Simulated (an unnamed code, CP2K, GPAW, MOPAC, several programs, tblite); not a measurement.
# What cheap methods get right for SrCaTe2, part 3 of 3

Aim: run SrCaTe2 through methods of unlike cost and see what each gets, and at what price.

Several programs; a static lattice, no spin polarisation. The steps go on from the part before.

### 6 PBE/SZV (small basis, CP2K 2026.2)

A small atomic basis brings errors of its own in gap and pressure, and the grid adds noise to the pressure.

Input file run.inp:

```
&GLOBAL
 PROJECT run
 RUN_TYPE ENERGY_FORCE
 PRINT_LEVEL LOW
&END GLOBAL
&FORCE_EVAL
 METHOD QS
 STRESS_TENSOR ANALYTICAL
 &DFT
  BASIS_SET_FILE_NAME BASIS_MOLOPT
  POTENTIAL_FILE_NAME GTH_POTENTIALS
  &QS
   EXTRAPOLATION USE_GUESS
  &END QS
  &MGRID
   CUTOFF 500
   REL_CUTOFF 50
  &END MGRID
  &XC
   &XC_FUNCTIONAL PBE
   &END XC_FUNCTIONAL
  &END XC
  &KPOINTS
   SCHEME MONKHORST-PACK 5 5 5
   SYMMETRY F
   FULL_GRID F
  &END KPOINTS
  &SCF
   ADDED_MOS 10
   EPS_SCF 1e-6
   MAX_SCF 80
   &DIAGONALIZATION
   &END DIAGONALIZATION
   &MIXING
    METHOD BROYDEN_MIXING
    ALPHA 0.3
   &END MIXING
   &SMEAR
    METHOD FERMI_DIRAC
    ELECTRONIC_TEMPERATURE [K] 232
   &END SMEAR
   &PRINT
    &ITERATION_INFO
    &END ITERATION_INFO
   &END PRINT
  &END SCF
  &PRINT
   &BAND_STRUCTURE
    FILE_NAME bands.bs
    ADDED_MOS 6
    &KPOINT_SET
     UNITS B_VECTOR
     SPECIAL_POINT 0.00000000 0.00000000 0.00000000
     NPOINTS 0
    &END KPOINT_SET
    &KPOINT_SET
     UNITS B_VECTOR
     SPECIAL_POINT 0.50000000 0.50000000 0.50000000
     NPOINTS 0
    &END KPOINT_SET
    &KPOINT_SET
     UNITS B_VECTOR
     SPECIAL_POINT 0.81252688 0.18747312 0.50000000
     NPOINTS 0
    &END KPOINT_SET
    &KPOINT_SET
     UNITS B_VECTOR
     SPECIAL_POINT 0.50000000 -0.18747312 0.18747312
     NPOINTS 0
    &END KPOINT_SET
    &KPOINT_SET
     UNITS B_VECTOR
     SPECIAL_POINT 0.50000000 0.00000000 0.00000000
     NPOINTS 0
    &END KPOINT_SET
    &KPOINT_SET
     UNITS B_VECTOR
     SPECIAL_POINT 0.34373656 -0.34373656 0.00000000
     NPOINTS 0
    &END KPOINT_SET
    &KPOINT_SET
     UNITS B_VECTOR
     SPECIAL_POINT 0.65626344 0.00000000 0.34373656
     NPOINTS 0
    &END KPOINT_SET
    &KPOINT_SET
     UNITS B_VECTOR
     SPECIAL_POINT 0.50000000 0.00000000 0.50000000
     NPOINTS 0
    &END KPOINT_SET
    &KPOINT_SET
     UNITS B_VECTOR
     SPECIAL_POINT 0.00000000 0.50000000 0.50000000
     NPOINTS 0
    &END KPOINT_SET
    &KPOINT_SET
     UNITS B_VECTOR
     SPECIAL_POINT 0.25000000 0.00000000 0.00000000
     NPOINTS 0
    &END KPOINT_SET
    &KPOINT_SET
     UNITS B_VECTOR
     SPECIAL_POINT 0.00000000 0.25000000 0.00000000
     NPOINTS 0
    &END KPOINT_SET
    &KPOINT_SET
     UNITS B_VECTOR
     SPECIAL_POINT 0.00000000 0.00000000 0.25000000
     NPOINTS 0
    &END KPOINT_SET
    &KPOINT_SET
     UNITS B_VECTOR
     SPECIAL_POINT 0.25000000 0.25000000 0.00000000
     NPOINTS 0
    &END KPOINT_SET
    &KPOINT_SET
     UNITS B_VECTOR
     SPECIAL_POINT 0.25000000 0.00000000 0.25000000
     NPOINTS 0
    &END KPOINT_SET
    &KPOINT_SET
     UNITS B_VECTOR
     SPECIAL_POINT 0.00000000 0.25000000 0.25000000
     NPOINTS 0
    &END KPOINT_SET
    &KPOINT_SET
     UNITS B_VECTOR
     SPECIAL_POINT 0.25000000 0.25000000 0.25000000
     NPOINTS 0
    &END KPOINT_SET
   &END BAND_STRUCTURE
  &END PRINT
 &END DFT
 &SUBSYS
  &CELL
   A 8.01693170 0.00000000 0.00000000
   B 6.68230904 4.42921436 0.00000000
   C 6.68230904 2.01353115 3.94507695
  &END CELL
  &COORD
   SCALED
   Ca 1.00000000 0.00000000 -0.00000000
   Sr 0.50000000 0.50000000 0.50000000
   Te 0.25425413 0.25425413 0.25425413
   Te 0.74574587 0.74574587 0.74574587
  &END COORD
  &KIND Ca
   BASIS_SET SZV-MOLOPT-SR-GTH
   POTENTIAL GTH-PBE
  &END KIND
  &KIND Sr
   BASIS_SET SZV-MOLOPT-SR-GTH
   POTENTIAL GTH-PBE
  &END KIND
  &KIND Te
   BASIS_SET SZV-MOLOPT-SR-GTH
   POTENTIAL GTH-PBE
  &END KIND
 &END SUBSYS
 &PRINT
  &STRESS_TENSOR
  &END STRESS_TENSOR
  &FORCES
  &END FORCES
 &END PRINT
&END FORCE_EVAL
```

Started as:

```bash
cp2k.psmp -i run.inp
```

Log, cut to the lines that bear on the results:

```text
[...]
 CP2K| version string:                                       CP2K version 2026.2
[...]
                             - Atoms:                                          4
[...]
                             - Spherical basis functions:                     18
[...]
 Number of electrons:                                                         32
[...]
  *** SCF run converged in    12 steps ***
[...]
  Overlap energy of the core charge distribution:               0.00000000000000
  Self energy of the core charge distribution:               -166.42492010343085
  Core Hamiltonian energy:                                     38.37454944723794
  Hartree energy:                                              57.83881480118129
  Exchange-correlation energy:                                -13.47014789993178
  Electronic entropic energy:                                  -0.00000000000000
  Fermi energy:                                                 0.29133724120785
  Total energy:                                               -83.68170375494341
  Total energy (extrapolated to T->0):                        -83.68170375494341
[...]
 ENERGY| Total FORCE_EVAL ( QS ) energy [hartree]            -83.681703538530229
[...]
```

Gap 2.08 eV; pressure 4.9 GPa.

Further single points at scaled volumes (the reference cell, shape and fractional coordinates held; logs not shown):

```
volume (Å³/atom)  energy (meV/atom, from the lowest)
           30.82                               292.8
           32.92                               150.3
           35.02                                63.3
           37.12                                16.8
           39.22                                 0.0
```

The lowest point lies at the end of the range, so no fit is made.

### 7 coarse PBE (low cutoff and mesh, the unnamed code)

Input file input.yaml:

```yaml
crystal:
  lattice:
    - [2.3129611684, 1.3353887533, 7.5589775398]
    - [-2.3129611684, 1.3353887533, 7.5589775398]
    - [0.0, -2.6707775063, 7.5589775399]
  atoms:
    - { symbol: Ca, position: [1.0, 0.0, 0.0] }
    - { symbol: Sr, position: [0.5, 0.5, 0.5] }
    - { symbol: Te, position: [0.2542541293, 0.2542541293, 0.2542541293] }
    - { symbol: Te, position: [0.7457458707, 0.7457458707, 0.7457458707] }
kpoints:
  mp_grid: { grid: [2, 2, 2] }
  band_path:
    path:
      - [0.0, 0.0, 0.0]
      - [0.5, 0.5, 0.5]
      - [0.8125268799, 0.1874731201, 0.5]
      - [0.5, -0.1874731201, 0.1874731201]
      - [0.5, 0.0, 0.0]
      - [0.3437365601, -0.3437365601, 0.0]
      - [0.6562634399, 0.0, 0.3437365601]
      - [0.5, 0.0, 0.5]
      - [0.0, 0.5, 0.5]
    npoints: 1
hamiltonian:
  xc: pbe
scf:
  occupations: { method: fermi_dirac, width: 0.02 }
  n_extra_bands: 5
output:
  forces: true
  stress: true
  eigenvalues: true
basis:
  ecutwfc: 260
```

Started as:

```bash
dft run input.yaml --threads 2 --pin off --max-ram 2764MiB --backend cpu --events-out ev --progress --plain --runs-dir out
```

Log, cut to the lines that bear on the results:

```text
Warning: basis.ecutwfc = 260 eV is below the records' recommended 420 eV, and the density's cutoff is lower with it unless basis.ecutrho_ratio is high enough to keep the records' density cutoff: compare with a run at a higher cutoff
Warning: RAYON_NUM_THREADS=2 ignored (pool sized by the plan → 2); use --threads N
[...]
scf.n_extra_bands = 5 over 26 filled bands (N_el = 52.0): the run solves 31 bands
[...]
Pseudopotentials: kind: paw
Pseudopotential: Ca, paw, valence charge 10, recommended cutoff 420 eV (normal), Ca.paw
[...]
NSCF: frozen V_eff on 9 k-points
SCF converged after 7 iterations
Free energy (F): -19325.895561 eV
[...]
E sigma→0 (E₀):  -19325.895561 eV
Fermi energy:    7.664777 eV
[...]
--- Forces (eV/Å), atoms counted from 1 ---
  atom   1  Ca     0.00000000     0.00000000     0.00000000
  atom   2  Sr     0.00000000    -0.00000000    -0.00000000
  atom   3  Te     0.00000000     0.00000000     0.04387045
  atom   4  Te    -0.00000000    -0.00000000    -0.04387045
[...]
--- Stress (GPa, compression-positive) ---
        2.185401       0.000000      -0.000000
        0.000000       2.185401      -0.000000
       -0.000000      -0.000000      -0.670808
  P = ⅓ Tr σ = 1.2333 GPa (12.333 kbar)
--- Band table (eV) ---
[...]
```

It took 0.95 s on 2 threads of Arm Neoverse V1, shared host; peak memory 0.3 GiB.

Gap 1.58 eV; pressure 1.2 GPa.

Further single points at scaled volumes (the reference cell, shape and fractional coordinates held; logs not shown):

| volume (Å³/atom) | energy (meV/atom, from the lowest) |
| --- | --- |
| 32.22 | 58.8 |
| 33.62 | 47.8 |
| 35.02 | 33.2 |
| 36.42 | 0.0 |
| 37.82 | 24.4 |
| 39.22 | 29.5 |

No fit is made from these points.

### 8 r2SCAN (plane waves, the unnamed code)

input.yaml: that of step 7 with these lines changed.

```diff
@@ -11,3 +11,3 @@
 kpoints:
-  mp_grid: { grid: [2, 2, 2] }
+  mp_grid: { grid: [6, 6, 6] }
   band_path:
@@ -25,5 +25,5 @@
 hamiltonian:
-  xc: pbe
+  xc: r2scan
 scf:
-  occupations: { method: fermi_dirac, width: 0.02 }
+  occupations: { method: fixed }
   n_extra_bands: 5
@@ -33,3 +33 @@
   eigenvalues: true
-basis:
-  ecutwfc: 260
```

Started as:

```bash
dft run input.yaml --threads 2 --pin off --max-ram 2764MiB --backend cpu --events-out ev --progress --plain --runs-dir out
```

Log, cut to the lines that bear on the results:

```text
Warning: RAYON_NUM_THREADS=2 ignored (pool sized by the plan → 2); use --threads N
[...]
scf.n_extra_bands = 5 over 26 filled bands (N_el = 52.0): the run solves 31 bands
[...]
Pseudopotentials: kind: paw
Pseudopotential: Ca, paw, valence charge 10, recommended cutoff 500 eV (meta_gga), Ca.paw
Pseudopotential: Sr, paw, valence charge 10, recommended cutoff 500 eV (meta_gga), Sr.paw
[...]
--- Forces (eV/Å), atoms counted from 1 ---
  atom   1  Ca     0.00000000     0.00000000     0.00000000
  atom   2  Sr     0.00000000     0.00000000    -0.00000000
  atom   3  Te     0.00000000    -0.00000000    -0.00311799
  atom   4  Te    -0.00000000     0.00000000     0.00311799
[...]
--- Stress (GPa, compression-positive) ---
        0.001895       0.000000      -0.000000
        0.000000       0.001895       0.000000
       -0.000000       0.000000       0.003281
  P = ⅓ Tr σ = 0.0024 GPa (0.024 kbar)
--- Band table (eV; the first three rows and the last of 32) ---
[...]
```

Run time: 13 s. Hardware: 2 threads of Arm Neoverse V1, shared host; peak memory 0.78 GiB.

Gap 2.05 eV; pressure 0.0 GPa.

An earlier relaxation at this level, not shown, gives 35.02 Å³ an atom.

Further single points at scaled volumes (its own cell, shape and fractional coordinates held; logs not shown):

```
volume (Å³/atom)  energy (meV/atom, from the lowest)
           32.92                                16.4
           33.97                                 3.9
           35.02                                 0.0
           36.07                                 3.5
           37.12                                13.3
```

A third-order Birch-Murnaghan fit gives V₀ = 35.02 Å³ an atom and B₀ = 37 GPa, with shape and fractional coordinates held.

### 9 GLLB-SC (GPAW): no result

Input file run.py:

```python
import json
from ase import Atoms
from gpaw import GPAW, PW, FermiDirac

atoms = Atoms(['Ca', 'Sr', 'Te', 'Te'],
              cell=[[2.31296117, 1.33538875, 7.55897754], [-2.31296117, 1.33538875, 7.55897754], [0.0, -2.67077751, 7.55897754]],
              scaled_positions=[[1.0, 0.0, 0.0], [0.5, 0.5, 0.5], [0.254254129, 0.254254129, 0.254254129], [0.745745871, 0.745745871, 0.745745871]],
              pbc=True)
calc = GPAW(mode=PW(400), xc='GLLBSC', kpts={'size': (4, 4, 4), 'gamma': True},
            occupations=FermiDirac(0.02), maxiter=100, legacy_gpaw=True, txt='gpaw.txt')
atoms.calc = calc
res = {'energy': atoms.get_potential_energy(force_consistent=True)}
res['electrons'] = calc.get_number_of_electrons()
res['k'] = calc.get_ibz_k_points().tolist()
res['levels'] = [calc.get_eigenvalues(kpt=i).tolist() for i in range(len(res['k']))]
points = [[0.0, 0.0, 0.0], [0.5, 0.5, 0.5], [0.812527, 0.187473, 0.5], [0.5, -0.187473, 0.187473], [0.5, 0.0, 0.0], [0.343737, -0.343737, 0.0], [0.656263, 0.0, 0.343737], [0.5, 0.0, 0.5], [0.0, 0.5, 0.5]]
bands = calc.fixed_density(kpts=points, symmetry='off', nbands=round(res['electrons']) // 2 + 6, convergence={'bands': -2}, txt='bands.txt')
res['points'] = [bands.get_eigenvalues(kpt=i).tolist() for i in range(len(points))]
homo, lumo = bands.get_homo_lumo()
potential = calc.hamiltonian.xc.response.calculate_discontinuity_potential(homo, lumo)
res['discontinuity'] = bands.hamiltonian.xc.response.calculate_discontinuity(potential)
json.dump(res, open('results.json', 'w'))
print('free energy (eV):', round(res['energy'], 5))
```

Started as:

```bash
python run.py
```

Log:

```text
[... start of the log left out ...]
Potential:      -46.352461
External:        +0.000000
XC:             -25.219401
Entropy (-ST):   -0.000000
Local:           -2.763191
SIC:             +0.000000
--------------------------
Free energy:    -18.664771
Extrapolated:   -18.664771

GLLBSC response reference energy: 3.31045 eV (from HOMO)

Showing only first 2 kpts
 Kpt  Band  Eigenvalues  Occupancy
  0    14      3.29028    2.00000
  0    15      3.31001    2.00000
  0    16      6.78709    0.00000
  0    17      7.32379    0.00000

  1    14      2.76899    2.00000
  1    15      2.84426    2.00000
  1    16      6.75705    0.00000
  1    17      7.54305    0.00000

Fermi level: 3.88956

Gap: 2.212 eV
Transition (v -> c):
  (s=0, k=0, n=15, [0.00, 0.00, 0.00]) -> (s=0, k=21, n=16, [0.50, 0.50, 0.00])
Direct/indirect transitions are different
Direct gap: 3.074 eV
Transition at: (s=0, k=21, n=15, [0.50, 0.50, 0.00])
```

The run met its time limit.

### 10 Cost against accuracy

Run the same way but not shown above: PBE/DZVP, PBE/single-zeta, PBE.

Gap and time are those of the single point on the reference cell; the volume comes from each method's relaxation, or else from its energy curve; the modulus is at fixed shape. Times are rough (shared host).

```
           method                 kind  gap (eV)  volume (Å³/atom)  B₀ (GPa)  atoms computed  CPU time
              PM6       semi-empirical         –                 –         –             108         –
              PM7       semi-empirical      8.24                 –         –             108         –
GFN1-xTB (tblite)        tight binding         –                 –         –             108         –
GFN2-xTB (tblite)        tight binding      0.78                 –         –             108         –
         PBE/DZVP          small basis      1.79             35.44        35               4         –
  PBE/single-zeta          small basis      1.95                 –         –               4         –
          PBE/SZV          small basis      2.08                 –         –               4         –
       coarse PBE  low cutoff and mesh      1.58                 –         –               4     1.7 s
              PBE          plane waves      1.64             35.23        35               4      13 s
           r2SCAN          plane waves      2.05             35.02        37               4      25 s
```

### 11 Outcome

This closing draws on all 3 parts.

```
                                      quantity                                  value
                                        r2SCAN  gap 2.05 eV, 35.02 Å³/atom, B₀ 37 GPa
gap: nearest and farthest of the other methods     PBE/SZV (+0.03 eV), PM7 (+6.19 eV)
```

Among the 6 methods compared for the gap (full PBE left aside), PBE/SZV is nearest to r2SCAN and PM7 farthest. A minimal basis or a coarse cutoff and mesh shifts results by its own error, so closeness to r2SCAN can be chance. Cluster runs see only the k-points that fold onto the zone centre, so their gaps can miss the band edges. GFN1-xTB (tblite), PM6 ended in an unphysical state and are left out of the comparison. No volume is given for PM7, GFN2-xTB (tblite), PBE/single-zeta, PBE/SZV, coarse PBE, which can hide a larger miss. Spin-orbit coupling is left out throughout.
